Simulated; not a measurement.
**Ge3P2: one candidate of a structure search**

Where does this trial cell of Ge3P2 go when cell and atoms are let free?

Program: an electronic-structure code. Level of theory: DFT PBE, scalar-relativistic, plane waves, PAW. These are calculated values, not measurements.

**1. Starting point**

Symmetry: R32, No. 155, trigonal system. Conventional cell: a = 6.137 Å, b = 6.137 Å, c = 7.623 Å, α = 90.00°, β = 90.00°, γ = 120.00°. Ge (site symmetry 2) has 4 P at 2.42 to 2.44 Å and 4 Ge at 2.67 to 2.71 Å as nearest neighbours. P (site symmetry 3) has 6 Ge at 2.42 to 2.44 Å as nearest neighbours.

Structure file:

```
Ge P
1.0
     3.06875    1.77174    2.54099
    -3.06875    1.77174    2.54099
     0.00000   -3.54348    2.54099
Ge P
3 2
Direct
  0.24521 0.75479 0.50000
  0.50000 0.24521 0.75479
  0.75479 0.50000 0.24521
  0.25404 0.25404 0.25404
  0.74596 0.74596 0.74596
```

Recipe of the guess: species swapped into a database cell of Ni3S2 (R32, No. 155), with Ge on the Ni sites and P on the S sites. Its size is a rough estimate.

**2. Probe: one point on a coarse mesh**

Input file input.yaml:

```yaml
crystal:
  lattice:
    - [3.06874538, 1.77174097, 2.54098739]
    - [-3.06874538, 1.77174097, 2.54098739]
    - [0.0, -3.54348194, 2.54098739]
  atoms:
    - { symbol: Ge, position: [0.2452097, 0.7547903, 0.5] }
    - { symbol: Ge, position: [0.5, 0.2452097, 0.7547903] }
    - { symbol: Ge, position: [0.7547903, 0.5, 0.2452097] }
    - { symbol: P, position: [0.25403896, 0.25403896, 0.25403896] }
    - { symbol: P, position: [0.74596104, 0.74596104, 0.74596104] }
basis:
  ecutwfc: 420
kpoints:
  mp_grid: { grid: [6, 6, 6] }
hamiltonian:
  xc: pbe
scf:
  occupations: { method: gaussian, width: 0.1 }
  lower_state_search: "off"
output:
  forces: true
  stress: true
  eigenvalues: true
```

The run is started by

```
$ dft run input.yaml --threads 1 --pin off --max-ram 2048MiB --backend cpu --events-out ev --progress --plain --runs-dir out
```

Log, shortened:

```text
Warning: RAYON_NUM_THREADS=1 ignored (pool sized by the plan → 1); use --threads N
[...]
Pseudopotentials: kind: paw
Pseudopotential: Ge, paw, valence charge 14, recommended cutoff 420 eV (normal), Ge.paw
Pseudopotential: P, paw, valence charge 5, recommended cutoff 420 eV (normal), P.paw
Functional definition: PBE
[...]
Crystal: 5 atoms, lattice volume = 82.892 Å³
Basis set: ecut = 420 eV, 1611 PW (Γ), exchange–correlation on 60×60×60 points (8 copies of the dense FFT grid, shifted against one another)
Bands: 32, of which v1, the nominal top of the filled ones, is band 26 counted from 1 (25 counted from 0)
Symmetry: 6 space group operations
Space group: R32 (ITA 155), of the structure as read, at distance tolerance 4.4e-5 Å
[...]
SCF converged after 8 iterations
Free energy (F): -14392.633438 eV
[...]
E sigma→0 (E₀):  -14392.627522 eV
Entropy (-TS):   -0.011831 eV (-2.366 meV/atom)
Fermi energy:    11.784106 eV
[...]
--- Forces (eV/Å), atoms counted from 1 ---
  atom   1  Ge    -1.08094125    -0.00000000     0.00000000
  atom   2  Ge     0.54047062    -0.93612258     0.00000000
  atom   3  Ge     0.54047062     0.93612258    -0.00000000
  atom   4  P     -0.00000000    -0.00000000    -1.13699466
  atom   5  P     -0.00000000    -0.00000000     1.13699466
[...]
--- Stress (GPa, compression-positive) ---
       23.857985       0.000000       0.000000
        0.000000      23.857985       0.000000
        0.000000       0.000000      30.131207
  P = ⅓ Tr σ = 25.9491 GPa (259.491 kbar)
--- Band table (eV; the first three rows and the last of 32) ---
[...]
```

Wall time 4.7 s (1 thread of Intel Xeon 6975P-C (Granite Rapids), shared host); peak memory 0.37 GiB.

From the probe: pressure 25.9 GPa, largest force 1.14 eV/Å, gap on this mesh none (metal). A cheap, loose relaxation comes first.

(Continued in part 2 of 3.)
